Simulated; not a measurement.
# Zr: the cost of one run

Computed with an electronic-structure code (DFT PBE, scalar-relativistic, plane waves, PAW, unless a step's input says otherwise).

## (1) The starting structure

It takes space group R-3m (No. 166, trigonal). The conventional cell has a = 3.432 Å, b = 3.432 Å, c = 6.648 Å, α = 90.00°, β = 90.00°, γ = 120.00°. Zr (site symmetry -3m) has 6 Zr at 2.97 Å as nearest neighbours.

Structure file:

```cif
data_structure
_symmetry_space_group_name_H-M 'P 1'
_symmetry_Int_Tables_number 1
_cell_length_a 2.9729
_cell_length_b 2.9729
_cell_length_c 2.9729
_cell_angle_alpha 70.517
_cell_angle_beta 70.517
_cell_angle_gamma 70.517
_cell_volume 22.61
loop_
_atom_site_label
_atom_site_type_symbol
_atom_site_fract_x
_atom_site_fract_y
_atom_site_fract_z
_atom_site_occupancy
Zr1 Zr 0.00000 0.00000 0.00000 1
```

This is candidate A: alpha-mercury type (R-3m, No. 166).

(A quick probe on a coarse mesh, which set the mesh and smearing, is not shown.)

## (3) The relaxation (candidate A)

File input.yaml:

```yaml
crystal:
  lattice:
    - [1.716149974, 0.9908196495, 2.2161144699]
    - [-1.716149974, 0.9908196495, 2.2161144699]
    - [0.0, -1.9816392989, 2.2161144699]
  atoms:
    - { symbol: Zr, position: [0.0, 0.0, 0.0] }
basis:
  ecutwfc: 420
kpoints:
  mp_grid: { grid: [21, 21, 21] }
hamiltonian:
  xc: pbe
scf:
  occupations: { method: gaussian, width: 0.1 }
output:
  forces: true
  stress: true
  eigenvalues: true
relax:
  adjacent_minimum: "off"
  f_tol: 0.01
  max_steps: 80
  cell: { stress_tol: 0.05 }
```

**Question.** How long does this run take on 1 thread of an x86-64 CPU, shared host, and how much memory does it need?

About 83 s, with a peak of 0.59 GiB.
